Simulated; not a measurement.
# GaGeTe2: from a guess to a relaxed structure, part 2 of 2

Where does this trial cell of GaGeTe2 go when cell and atoms are let free?

DFT PBE, scalar-relativistic, plane waves, PAW. Earlier steps stand in the parts before.

### Step 4. Final relaxation

The end of the coarse run is made exact in the group found at a tolerance of 0.06 Å and reduced to its primitive cell.

Input file input.yaml:

```yaml
crystal:
  lattice:
    - [-2.8498447101, 2.8498447101, 4.1306970813]
    - [2.8498447101, -2.8498447101, 4.1306970813]
    - [2.8498447101, 2.8498447101, -4.1306970813]
  atoms:
    - { symbol: Ga, position: [0.25, 0.75, 0.5] }
    - { symbol: Ge, position: [0.0, 0.0, 0.0] }
    - { symbol: Te, position: [0.6780898536, 0.6780898536, 0.0] }
    - { symbol: Te, position: [0.3219101464, 0.3219101464, 0.0] }
basis:
  ecutwfc: 420
kpoints:
  mp_grid: { grid: [12, 12, 12] }
hamiltonian:
  xc: pbe
scf:
  occupations: { method: gaussian, width: 0.1 }
output:
  forces: true
  stress: true
  eigenvalues: true
  write_density: true
  write_potential: true
  elf: true
  volumetric_format: npy
relax:
  adjacent_minimum: "off"
  f_tol: 0.01
  max_steps: 80
  cell: { stress_tol: 0.05 }
```

The run is started by

```sh
> dft run input.yaml --threads 1 --pin off --max-ram 2560MiB --backend cpu --events-out ev --progress --plain --runs-dir out
```

Output:

```text
Warning: RAYON_NUM_THREADS=1 ignored (pool sized by the plan → 1); use --threads N
Engine: dft, x86_64-unknown-linux-gnu
Pseudopotentials: kind: paw
Pseudopotential: Ga, paw, valence charge 13, recommended cutoff 420 eV (normal), Ga.paw
Pseudopotential: Ge, paw, valence charge 14, recommended cutoff 420 eV (normal), Ge.paw
Pseudopotential: Te, paw, valence charge 16, recommended cutoff 420 eV (normal), Te.paw
Functional definition: PBE
  parameter kappa = 0.804
  parameter beta = 0.06672455060314922
  exchange = pbe_x(kappa = kappa, mu = beta*pi^2/3)
  correlation = pbe_c(beta = beta)
Crystal: 4 atoms, lattice volume = 134.192 Å³
Basis set: ecut = 420 eV, 2661 PW (Γ), exchange–correlation on 80×80×80 points (8 copies of the dense FFT grid, shifted against one another)
Bands: 36, of which v1, the nominal top of the filled ones, is band 30 counted from 1 (29 counted from 0)
Symmetry: 8 space group operations
Space group: I-4m2 (ITA 119), of the structure as read, at distance tolerance 5.1e-5 Å
k-points: 163 of 1728 (time reversal used)
Non-local potential: Ga, projectors of the file, l = 0: 2, l = 1: 2, l = 2: 3, l = 3: 1
Non-local potential: Ge, projectors of the file, l = 0: 2, l = 1: 2, l = 2: 3, l = 3: 1
Non-local potential: Te, projectors of the file, l = 0: 2, l = 1: 2, l = 2: 2, l = 3: 2
PAW form: soft (Blöchl's): semilocal exchange-correlation on the pseudo side does not see the compensation charge
PAW one-centre angular grid: Ga, 590 points (default); XC on 64 Gauss nodes
PAW one-centre angular grid: Ge, 590 points (default); XC on 64 Gauss nodes
PAW one-centre angular grid: Te, 590 points (default); XC on 64 Gauss nodes
Initial density: superposition of atomic densities (neutral atoms: chi_scale 0, normalization atom), corrected by the library's trained network
Initial wavefunctions: pseudopotential atomic-orbital guess
Functional: x = pbe(κ = 0.804, μ = 0.2195149727645171), c = pbe(β = 0.06672455060314922)
SCF iter   1: F=—  HF=-22036.170305 eV  |F-HF|=—  |Δ(HF+E_count)|=         —  Δρ=2.21e-3  dr2=6.81e-3  ethr=1.77e-3  ⟨swp⟩=6.3  Hψ=23879  notcnv=0
preconditioner: auto → LDOS  [metal: Δε(μ)=0.006 eV  Ē_g=11.377 eV  σ=0.100 eV  W_gap=0.03  n_scr=26 (ndim 8)  ℏωp=17.3 eV  f_vac=0.090  D(μ)=2.63/eV (n_scr^D=14)  β→1.0]
SCF iter   2: F=—  HF=-22036.171901 eV  |F-HF|=—  |Δ(HF+E_count)|=   1.60e-3  Δρ=7.61e-4  dr2=9.57e-4  ethr=1.15e-5  ⟨swp⟩=2.0  Hψ=12273  notcnv=0  defer=94
SCF iter   3: F=—  HF=-22036.171974 eV  |F-HF|=—  |Δ(HF+E_count)|=   7.28e-5  Δρ=4.22e-4  dr2=3.04e-4  ethr=1.62e-6  ⟨swp⟩=2.0  Hψ=10459  notcnv=0  defer=94
SCF iter   4: F=—  HF=-22036.171886 eV  |F-HF|=—  |Δ(HF+E_count)|=   8.83e-5  Δρ=1.32e-4  dr2=2.42e-5  ethr=5.16e-7  ⟨swp⟩=2.0  Hψ=10444  notcnv=0  defer=94
SCF iter   5: F=—  HF=-22036.171885 eV  |F-HF|=—  |Δ(HF+E_count)|=   8.99e-7  Δρ=2.86e-5  dr2=1.79e-6  ethr=4.11e-8  ⟨swp⟩=2.0  Hψ=10439  notcnv=0  defer=94
SCF iter   6: F=—  HF=-22036.171886 eV  |F-HF|=—  |Δ(HF+E_count)|=   1.02e-6  Δρ=1.61e-5  dr2=3.02e-7  ethr=3.04e-9  ⟨swp⟩=2.0  Hψ=8030  notcnv=0  defer=94
SCF iter   7: F=-22036.171886 eV  HF=-22036.171886 eV  |F-HF|=2.23e-8  |Δ(HF+E_count)|=   9.80e-9  Δρ=4.45e-6  dr2=3.09e-8  ethr=1.69e-10  ⟨swp⟩=14.0  Hψ=43002  notcnv=0
SCF 1 converged in 7 iterations: F = -22036.171886 eV  dr2 = 3.09e-8
  Residual-converged pass: ⟨swp⟩=1.0  Hψ=6521  notcnv=0  max |occ|·‖R‖ = 7.0e-9 eV (tolerance 1.0e-8 eV)  dr2=3.09e-8  dr2_onsite=5.61e-9  max |Δocc| = 5.4e-11
relax step   1: F+E_penalty+E_count = -22036.17188571 eV  Δ(F+E_penalty+E_count) = +0.000e0 eV  max|allowed force component| = 1.003e-1 eV/Å  Δτ_max = 0.0000 Å  P = +0.640 GPa  Ω = 134.192 Å³  (7 SCF iters, dr2 threshold 1.00e-7 eV, accepted)
Crystal: 4 atoms, lattice volume = 135.871 Å³
Basis set: ecut = 420 eV, 2679 PW (Γ), exchange–correlation on 80×80×80 points (8 copies of the dense FFT grid, shifted against one another)
Initial density: handed on by an earlier stage of this run
Initial wavefunctions: those handed on with the density
iter 1 solved again at ethr=2.22e-5 eV; its pass at ethr=3.10e-3 eV (dr2=1.31e-2 eV) is discarded
SCF iter   1: F=—  HF=-22036.204878 eV  |F-HF|=—  |Δ(HF+E_count)|=         —  Δρ=1.70e-3  dr2=1.37e-2  ethr=2.22e-5  ⟨swp⟩=2.0  Hψ=30691  notcnv=0
preconditioner: auto → LDOS  [metal: Δε(μ)=0.016 eV  Ē_g=11.314 eV  σ=0.100 eV  W_gap=0.09  n_scr=26 (ndim 8)  ℏωp=17.2 eV  f_vac=0.087  D(μ)=2.27/eV (n_scr^D=14)  β→1.0]
SCF iter   2: F=—  HF=-22036.202781 eV  |F-HF|=—  |Δ(HF+E_count)|=   2.10e-3  Δρ=9.78e-4  dr2=2.32e-3  ethr=2.22e-5  ⟨swp⟩=3.0  Hψ=11390  notcnv=0
SCF iter   3: F=—  HF=-22036.202351 eV  |F-HF|=—  |Δ(HF+E_count)|=   4.30e-4  Δρ=4.81e-4  dr2=5.28e-4  ethr=3.92e-6  ⟨swp⟩=2.0  Hψ=10705  notcnv=0
SCF iter   4: F=—  HF=-22036.202189 eV  |F-HF|=—  |Δ(HF+E_count)|=   1.62e-4  Δρ=1.06e-4  dr2=3.76e-5  ethr=8.95e-7  ⟨swp⟩=2.0  Hψ=10655  notcnv=0
SCF iter   5: F=—  HF=-22036.202189 eV  |F-HF|=—  |Δ(HF+E_count)|=   2.44e-7  Δρ=5.12e-5  dr2=2.76e-6  ethr=6.38e-8  ⟨swp⟩=2.0  Hψ=10703  notcnv=0
SCF iter   6: F=-22036.202187 eV  HF=-22036.202187 eV  |F-HF|=1.10e-7  |Δ(HF+E_count)|=   1.92e-6  Δρ=9.78e-6  dr2=1.88e-7  ethr=6.78e-10  ⟨swp⟩=12.1  Hψ=52520  notcnv=0
SCF 2 converged in 6 iterations: F = -22036.202187 eV  dr2 = 1.88e-7
relax step   2: F+E_penalty+E_count = -22036.20218738 eV  Δ(F+E_penalty+E_count) = -3.030e-2 eV  max|allowed force component| = 2.348e-1 eV/Å  Δτ_max = 0.0108 Å  P = -0.527 GPa  Ω = 135.871 Å³  energy of the carried Pulay correction = -2.436e-4 eV  (6 SCF iters, dr2 threshold 4.00e-7 eV, accepted)
Crystal: 4 atoms, lattice volume = 132.533 Å³
Basis set: ecut = 420 eV, 2607 PW (Γ), exchange–correlation on 80×80×80 points (8 copies of the dense FFT grid, shifted against one another)
iter 1 solved again at ethr=3.83e-6 eV; its pass at ethr=3.10e-3 eV (dr2=2.26e-3 eV) is discarded
SCF iter   1: F=—  HF=-22036.222737 eV  |F-HF|=—  |Δ(HF+E_count)|=         —  Δρ=9.42e-4  dr2=2.40e-3  ethr=3.83e-6  ⟨swp⟩=2.0  Hψ=30789  notcnv=0
preconditioner: auto → LDOS  [metal: Δε(μ)=0.009 eV  Ē_g=11.375 eV  σ=0.100 eV  W_gap=0.05  n_scr=26 (ndim 8)  ℏωp=17.4 eV  f_vac=0.078  D(μ)=2.52/eV (n_scr^D=14)  β→1.0]
SCF iter   2: F=—  HF=-22036.222188 eV  |F-HF|=—  |Δ(HF+E_count)|=   5.49e-4  Δρ=2.39e-4  dr2=7.12e-5  ethr=3.83e-6  ⟨swp⟩=2.0  Hψ=7234  notcnv=0
SCF iter   3: F=—  HF=-22036.222222 eV  |F-HF|=—  |Δ(HF+E_count)|=   3.33e-5  Δρ=1.01e-4  dr2=2.60e-5  ethr=1.21e-7  ⟨swp⟩=2.0  Hψ=10706  notcnv=0
SCF iter   4: F=—  HF=-22036.222219 eV  |F-HF|=—  |Δ(HF+E_count)|=   2.81e-6  Δρ=6.42e-5  dr2=6.01e-6  ethr=4.41e-8  ⟨swp⟩=2.0  Hψ=10707  notcnv=0
SCF iter   5: F=-22036.222216 eV  HF=-22036.222216 eV  |F-HF|=1.34e-9  |Δ(HF+E_count)|=   2.51e-6  Δρ=1.11e-5  dr2=1.74e-7  ethr=6.78e-10  ⟨swp⟩=9.9  Hψ=49129  notcnv=0
SCF 3 converged in 5 iterations: F = -22036.222216 eV  dr2 = 1.74e-7
relax step   3: F+E_penalty+E_count = -22036.22221634 eV  Δ(F+E_penalty+E_count) = -2.003e-2 eV  max|allowed force component| = 1.309e-1 eV/Å  Δτ_max = 0.0239 Å  P = -0.230 GPa  Ω = 132.533 Å³  energy of the carried Pulay correction = +2.436e-4 eV  (5 SCF iters, dr2 threshold 4.00e-7 eV, accepted)
[... 12 lines left out ...]
relax step   4: F+E_penalty+E_count = -22036.23168444 eV  Δ(F+E_penalty+E_count) = -9.468e-3 eV  max|allowed force component| = 2.799e-3 eV/Å  Δτ_max = 0.0311 Å  P = +0.226 GPa  Ω = 128.669 Å³  energy of the carried Pulay correction = +8.229e-4 eV  (6 SCF iters, dr2 threshold 4.00e-7 eV, accepted)
[... 11 lines left out ...]
relax step   5: F+E_penalty+E_count = -22036.23326397 eV  Δ(F+E_penalty+E_count) = -1.580e-3 eV  max|allowed force component| = 3.715e-3 eV/Å  Δτ_max = 0.0052 Å  P = +0.106 GPa  Ω = 128.697 Å³  energy of the carried Pulay correction = +8.186e-4 eV  (5 SCF iters, dr2 threshold 4.00e-7 eV, accepted)
[... 11 lines left out ...]
relax step   6: F+E_penalty+E_count = -22036.23867319 eV  Δ(F+E_penalty+E_count) = -5.409e-3 eV  max|allowed force component| = 4.925e-2 eV/Å  Δτ_max = 0.0218 Å  P = +0.069 GPa  Ω = 126.990 Å³  energy of the carried Pulay correction = +1.080e-3 eV  (6 SCF iters, dr2 threshold 2.97e-7 eV, accepted)
[... 10 lines left out ...]
relax step   7: F+E_penalty+E_count = -22036.23951107 eV  Δ(F+E_penalty+E_count) = -8.379e-4 eV  max|allowed force component| = 1.284e-2 eV/Å  Δτ_max = 0.0103 Å  P = -0.030 GPa  Ω = 126.989 Å³  energy of the carried Pulay correction = +1.080e-3 eV  (5 SCF iters, dr2 threshold 1.52e-7 eV, accepted)
[... 10 lines left out ...]
relax step   8: F+E_penalty+E_count = -22036.23969339 eV  Δ(F+E_penalty+E_count) = -1.823e-4 eV  max|allowed force component| = 8.797e-4 eV/Å  Δτ_max = 0.0049 Å  P = -0.022 GPa  Ω = 126.778 Å³  energy of the carried Pulay correction = +1.113e-3 eV  (6 SCF iters, dr2 threshold 1.03e-8 eV, accepted)
Initial wavefunctions: pseudopotential atomic-orbital guess (no wavefunctions were taken with the density)
iter 1 solved again at ethr=2.04e-7 eV; its pass at ethr=3.10e-3 eV (dr2=1.21e-4 eV) is discarded
SCF iter   1: F=—  HF=-22036.229552 eV  |F-HF|=—  |Δ(HF+E_count)|=         —  Δρ=7.19e-4  dr2=2.19e-5  ethr=2.04e-7  ⟨swp⟩=3.2  Hψ=39013  notcnv=0
preconditioner: auto → LDOS  [metal: Δε(μ)=0.011 eV  Ē_g=11.342 eV  σ=0.100 eV  W_gap=0.06  n_scr=26 (ndim 8)  ℏωp=17.8 eV  f_vac=0.061  D(μ)=2.63/eV (n_scr^D=14)  β→1.0]
SCF iter   2: F=—  HF=-22036.238882 eV  |F-HF|=—  |Δ(HF+E_count)|=   9.33e-3  Δρ=5.81e-5  dr2=6.90e-6  ethr=3.71e-8  ⟨swp⟩=2.6  Hψ=9243  notcnv=0
SCF iter   3: F=—  HF=-22036.238871 eV  |F-HF|=—  |Δ(HF+E_count)|=   1.09e-5  Δρ=4.26e-5  dr2=1.62e-6  ethr=1.17e-8  ⟨swp⟩=2.0  Hψ=9071  notcnv=0
SCF iter   4: F=—  HF=-22036.238879 eV  |F-HF|=—  |Δ(HF+E_count)|=   8.51e-6  Δρ=1.45e-5  dr2=2.60e-7  ethr=2.75e-9  ⟨swp⟩=2.0  Hψ=9022  notcnv=0
SCF iter   5: F=—  HF=-22036.238881 eV  |F-HF|=—  |Δ(HF+E_count)|=   2.06e-6  Δρ=6.39e-6  dr2=5.02e-8  ethr=4.41e-10  ⟨swp⟩=2.0  Hψ=9075  notcnv=0
SCF iter   6: F=—  HF=-22036.238881 eV  |F-HF|=—  |Δ(HF+E_count)|=   3.56e-8  Δρ=1.22e-6  dr2=2.37e-9  ethr=8.52e-11  ⟨swp⟩=2.0  Hψ=9075  notcnv=0
SCF iter   7: F=—  HF=-22036.238881 eV  |F-HF|=—  |Δ(HF+E_count)|=   2.94e-9  Δρ=4.41e-7  dr2=4.56e-10  ethr=4.01e-12  ⟨swp⟩=2.1  Hψ=10651  notcnv=0
SCF iter   8: F=-22036.238881 eV  HF=-22036.238881 eV  |F-HF|=2.18e-11  |Δ(HF+E_count)|=  2.15e-10  Δρ=1.01e-7  dr2=1.74e-11  ethr=1.00e-12  ⟨swp⟩=4.8  Hψ=29659  notcnv=0
the search or the solves at the SCF's close seem to have found levels that the self-consistency loop had missed (the run counts 1). By its estimate they hold under 1e-12 electrons; where the run keeps them, the occupations were computed again with them
SCF 9 converged in 8 iterations: F = -22036.238881 eV  dr2 = 1.74e-11
relax step   9: F+E_penalty+E_count = -22036.23888144 eV  Δ(F+E_penalty+E_count) = +8.120e-4 eV  max|allowed force component| = 5.137e-4 eV/Å  Δτ_max = 0.0000 Å  P = -0.018 GPa  Ω = 126.778 Å³  stress off target by 3.28e-2 GPa  SCF on the basis re-selected at this cell (its energy is not comparable with the rows above)  (8 SCF iters)
basis re-selected at this cell: Δ(F+E_penalty+E_count) = +8.120e-4 eV, ΔP = +0.004 GPa vs the last step (what re-selecting the basis moved, of the pressure what is left beyond the Pulay correction that the steps carried, after the strain that the cell walked since its last selection, with what the two solves' SCF thresholds leave and, on support functions, any second-order correction that the steps lacked; it is no measure of the basis error at this ecutwfc). This SCF's stress stands 3.28e-2 GPa from its target on what of the cell is left free (relax.cell.stress_tol is 5.00e-2 GPa) and its largest allowed force component is 5.14e-4 eV/Å (relax.f_tol is 1.00e-2 eV/Å): within both
SCF converged after 8 iterations
Free energy (F): -22036.238881 eV
Harris-Foulkes:  -22036.238881 eV  (|F-HF|=2.18e-11)
Internal energy: -22036.225711 eV  (E = F + TS)
E sigma→0 (E₀):  -22036.232296 eV
Entropy (-TS):   -0.013171 eV (-3.293 meV/atom)
Fermi energy:    6.927930 eV
--- Per-component energies (eV) ---
  E_band       = -823.642176
  E_kinetic    = 581.968179
  E_local      = -7554.104324  (includes V_loc(G=0)·N_el)
  E_nonlocal   = 215.703804
  E_hartree    = 3864.755653
  E_xc         = -390.468494
  E_vxc        = -326.630293  (∫ρ·V_xc dr)
  E_paw        = -13325.537955  (= ΣΔE_a)
  E_vpaw       = -1470.090988  (= ΣTr[D̂ρ^β])
  E_aug_tail   = -0.000114  (compensation charges beyond the density's cutoff)
  E_ewald      = -5428.542460
  E_smearing   = -0.013171  (= −TS)
  E_closure    = 0.000000  (closes the sum)
  Σ components = -22036.238881   (vs F -22036.238881, Δ=0.00e0)
--- Forces (eV/Å), atoms counted from 1 ---
  atom   1  Ga    -0.00000000     0.00000000     0.00000000
  atom   2  Ge     0.00000000     0.00000000     0.00000000
  atom   3  Te     0.00000000    -0.00000000     0.00051373
  atom   4  Te    -0.00000000     0.00000000    -0.00051373
  max |Σ_I F_I| component: 2.32e-17 eV/Å
--- Stress (GPa, compression-positive) ---
       -0.032843       0.000000       0.000000
        0.000000      -0.032843       0.000000
        0.000000       0.000000       0.010279
  P = ⅓ Tr σ = -0.0185 GPa (-0.185 kbar)
--- Band table (eV; the first three rows and the last of 163) ---
  k-point 0: bands = ["-29.9994", "-29.9623", "-29.9623", "-29.9409", "-29.8506", "-29.8506", "-29.8110", "-29.8055", "-29.7916", "-29.7816", "-18.3413", "-18.3406", "-18.2792", "-18.2792", "-18.2660", "-7.9913", "-7.9364", "-7.9142", "-7.9142", "-7.8934", "-5.5666", "-2.8867", "-0.6743", "2.5924", "3.3350", "3.3350", "4.3180", "4.7498", "5.4950", "5.4950", "6.9917", "6.9917", "9.0342", "11.3454", "11.6805", "12.7204"]
  k-point 1: bands = ["-29.9993", "-29.9623", "-29.9622", "-29.9409", "-29.8506", "-29.8506", "-29.8108", "-29.8057", "-29.7916", "-29.7816", "-18.3413", "-18.3406", "-18.2792", "-18.2792", "-18.2660", "-7.9892", "-7.9353", "-7.9145", "-7.9143", "-7.8936", "-5.5264", "-2.9407", "-0.7143", "2.2006", "3.4207", "3.5016", "4.4329", "4.9986", "5.4506", "5.4979", "6.9149", "6.9473", "9.2546", "11.5230", "12.0662", "12.6674"]
  k-point 2: bands = ["-29.9993", "-29.9624", "-29.9622", "-29.9410", "-29.8507", "-29.8505", "-29.8105", "-29.8060", "-29.7915", "-29.7817", "-18.3413", "-18.3406", "-18.2792", "-18.2791", "-18.2660", "-7.9831", "-7.9323", "-7.9153", "-7.9145", "-7.8942", "-5.4112", "-3.0808", "-0.8165", "1.5224", "3.6341", "3.6803", "4.7653", "5.0264", "5.3415", "5.9015", "6.9200", "7.0467", "9.7447", "11.7646", "12.5105", "13.1116"]
  k-point 162: bands = ["-29.9989", "-29.9624", "-29.9624", "-29.9416", "-29.8505", "-29.8505", "-29.8092", "-29.8073", "-29.7905", "-29.7826", "-18.3413", "-18.3406", "-18.2791", "-18.2791", "-18.2661", "-8.0025", "-7.9347", "-7.9133", "-7.9133", "-7.8932", "-4.4383", "-4.2763", "-1.5211", "2.5723", "2.5723", "3.3669", "4.9508", "5.8577", "6.5220", "6.5220", "8.4598", "8.4598", "9.3607", "11.3661", "11.7797", "12.0317"]
--- Relaxed structure (8 steps of the walk, 8 accepted, 1 SCFs on fresh bases) ---
  F+E_penalty+E_count = -22036.23888144 eV   max|allowed force component| = 5.137e-4 eV/Å   (the final SCF, on the basis selected at the relaxed cell)
  cell:  # Å, volume = 126.7776 Å³
    - [-2.676020560774775, 2.676020560774775, 4.425921530577521]
    - [2.676020560774775, -2.676020560774775, 4.425921530577521]
    - [2.676020560774775, 2.676020560774775, -4.425921530577521]
  atoms:
    - { symbol: Ga, position: [0.25000000000000006, 0.75, 0.5] }
    - { symbol: Ge, position: [-2.0997950731245944e-19, -2.0997950731246743e-19, -2.1666119571670523e-33] }
    - { symbol: Te, position: [0.6676229950902443, 0.6676229950902443, -6.8571170688573616e-18] }
    - { symbol: Te, position: [0.3323770049097557, 0.3323770049097557, -4.044546184997981e-18] }
```

Wall time 13 min (1 thread of Intel Xeon at 2.70GHz, shared host); peak memory 0.87 GiB.

The steps of the relaxation:

| step | E - E(step 1) (eV/cell) | largest force component (eV/Å) | pressure (GPa) | volume (Å³) |
| --- | --- | --- | --- | --- |
| 1 | 0.0000 | 0.1003 | 0.64 | 134.19 |
| 2 | -0.0303 | 0.2348 | -0.53 | 135.87 |
| 3 | -0.0503 | 0.1309 | -0.23 | 132.53 |
| 4 | -0.0598 | 0.0028 | 0.23 | 128.67 |
| 5 | -0.0614 | 0.0037 | 0.11 | 128.70 |
| 6 | -0.0668 | 0.0493 | 0.07 | 126.99 |
| 7 | -0.0676 | 0.0128 | -0.03 | 126.99 |
| 8 | -0.0678 | 0.0009 | -0.02 | 126.78 |
| 9 | -0.0670 | 0.0005 | -0.02 | 126.78 |

Step 1 is the start. Step 9 repeats the geometry before it on a plane-wave basis chosen anew for that cell, so its energy need not be comparable with the rows above.

Lengths and angles in the start's conventional setting:

|  | before | after | change |
| --- | --- | --- | --- |
| a (Å) | 5.700 | 5.352 | -6.1 % |
| b (Å) | 5.700 | 5.352 | -6.1 % |
| c (Å) | 8.261 | 8.852 | +7.1 % |
| volume (Å³/atom) | 33.55 | 31.69 | -5.5 % |
| shortest distance (Å) | 2.659 | 2.774 | +4.3 % |
| space group (0.01 Å) | I-4m2 | I-4m2 | same |

The run keeps the 8 symmetry operations of the start, so it could not have lowered the symmetry.

The maps below are laid out on this run's own conventional cell (a, b, c = 5.352, 5.352, 8.852 Å).

Density in a lattice plane of the grid's cell (edges 5.35 and 8.85 Å, at 0.000 of the third edge), which holds Ga and Ge and Te.

Values in e/Å³, 12 rows by 8 columns:
```
 1.15  0.37  0.07  0.02  0.01  0.02  0.07  0.37
 0.28  0.17  0.05  0.02  0.01  0.02  0.05  0.17
 2.15  0.62  0.13  0.03  0.01  0.03  0.13  0.61
16.99  2.91  0.23  0.04  0.01  0.04  0.23  2.91
 1.80  0.58  0.13  0.03  0.01  0.03  0.13  0.59
 0.31  0.19  0.06  0.02  0.02  0.02  0.06  0.19
 1.80  0.56  0.14  0.07  0.08  0.07  0.14  0.55
16.99  2.90  0.32  0.36  0.98  0.36  0.32  2.90
 2.15  0.62  0.27  1.54 46.44  1.54  0.27  0.62
 0.28  0.18  0.12  0.32  0.98  0.32  0.12  0.18
 1.15  0.38  0.10  0.07  0.08  0.07  0.10  0.38
56.31  1.74  0.12  0.03  0.02  0.03  0.12  1.73
```
Columns run along the first of these edges and rows up along the second, over one cell in 8 and 12 even steps from the bottom left corner. Atoms in the plane (fractional): Ga at (0.50, 0.25), Ge at (0.00, 0.00), Te at (0.00, 0.67), Te at (0.00, 0.33).

ELF in the same plane.

Values, 12 rows by 8 columns:
```
0.40 0.46 0.32 0.04 0.02 0.04 0.32 0.46
0.51 0.42 0.17 0.02 0.01 0.02 0.17 0.42
0.35 0.53 0.66 0.09 0.01 0.09 0.66 0.53
0.02 0.34 0.80 0.27 0.01 0.27 0.80 0.34
0.38 0.55 0.68 0.13 0.02 0.13 0.68 0.54
0.49 0.35 0.13 0.05 0.06 0.05 0.13 0.35
0.38 0.48 0.42 0.26 0.35 0.26 0.42 0.48
0.02 0.32 0.61 0.31 0.24 0.31 0.61 0.32
0.35 0.47 0.46 0.21 0.36 0.21 0.46 0.47
0.51 0.37 0.22 0.29 0.24 0.29 0.22 0.37
0.40 0.46 0.29 0.24 0.35 0.24 0.30 0.46
0.39 0.31 0.51 0.10 0.06 0.10 0.51 0.31
```
Columns run along the first of these edges and rows up along the second, over one cell in 8 and 12 even steps from the bottom left corner. Atoms in the plane (fractional): Ga at (0.50, 0.25), Ge at (0.00, 0.00), Te at (0.00, 0.67), Te at (0.00, 0.33).

Both are smooth fields of the valence electrons: close to the nuclei they are not physical.

Maxima of ELF outside the ion cores: 0.80 beside Te, off the lines to its neighbours, 1.3 Å from Te; 0.61 on the Te–Ga line, 1.3 Å from Te; 0.51 on the Te–Te line, 1.3 Å from Te.

### Step 5. Changing settings: scf.algorithm direct_min

Input file input.yaml:

```yaml
crystal:
  lattice:
    - [-2.6760205608, 2.6760205608, 4.4259215306]
    - [2.6760205608, -2.6760205608, 4.4259215306]
    - [2.6760205608, 2.6760205608, -4.4259215306]
  atoms:
    - { symbol: Ga, position: [0.25, 0.75, 0.5] }
    - { symbol: Ge, position: [0.0, 0.0, 0.0] }
    - { symbol: Te, position: [0.6676229951, 0.6676229951, 0.0] }
    - { symbol: Te, position: [0.3323770049, 0.3323770049, 0.0] }
basis:
  ecutwfc: 420
kpoints:
  mp_grid: { grid: [12, 12, 12] }
hamiltonian:
  xc: pbe
scf:
  occupations: { method: gaussian, width: 0.1 }
  algorithm: direct_min
output:
  forces: true
  eigenvalues: true
  stress: true
```

The run is started by

```sh
> dft run input.yaml --threads 1 --pin off --max-ram 2560MiB --backend cpu --events-out ev --progress --plain --runs-dir out
```

Output, shortened:

```text
Warning: RAYON_NUM_THREADS=1 ignored (pool sized by the plan → 1); use --threads N
[...]
Pseudopotentials: kind: paw
Pseudopotential: Ga, paw, valence charge 13, recommended cutoff 420 eV (normal), Ga.paw
Pseudopotential: Ge, paw, valence charge 14, recommended cutoff 420 eV (normal), Ge.paw
Pseudopotential: Te, paw, valence charge 16, recommended cutoff 420 eV (normal), Te.paw
Functional definition: PBE
[...]
Crystal: 4 atoms, lattice volume = 126.778 Å³
[...]
--- Forces (eV/Å), atoms counted from 1 ---
  atom   1  Ga    -0.00000000     0.00000000     0.00000000
  atom   2  Ge     0.00000000     0.00000000    -0.00000000
  atom   3  Te     0.00000000     0.00000000     0.00052337
  atom   4  Te    -0.00000000     0.00000000    -0.00052337
[...]
--- Stress (GPa, compression-positive) ---
       -0.032904       0.000000       0.000000
        0.000000      -0.032904       0.000000
        0.000000       0.000000       0.010203
  P = ⅓ Tr σ = -0.0185 GPa (-0.185 kbar)
--- Band table (eV; the first three rows and the last of 163) ---
[...]
```

Wall time 3 min (1 thread of Intel Xeon at 2.70GHz, shared host); peak memory 1.5 GiB.

```tsv
run	ending	energy change	pressure (GPa)	gap (eV)	force (eV/Å)	cycles	time
step 4	converged	0	0.0	0.00	0.00	-	13 min
variant	converged	0.0 meV/atom	0.0	0.00	0.00	6	3 min
```

With the changed solver the energy agrees within 0.5 meV/atom.

### Step 6. Summary of results

This closing draws on all 2 parts. Changes of volume or cell count from the first structure of part 1.

| quantity | value |
| --- | --- |
| symmetry at the end (tolerance 0.05 Å) | space group I-4m2 (No. 119) |
| conventional cell | a = 5.352 Å, b = 5.352 Å, c = 8.852 Å, α = 90.00°, β = 90.00°, γ = 90.00° |
| volume | 31.69 Å³/atom |
| energy over the elements | +0.42 eV/atom |
| gap on the mesh | none (metal) |

The space group I-4m2 (No. 119) is kept, and the volume per atom grows by 22.7 % from the first guess. The formation energy is positive, so the separate elements lie lower. No finished test with a distortion of lower symmetry is shown, so the end may be a saddle point. The runs treat Te without spin-orbit coupling.
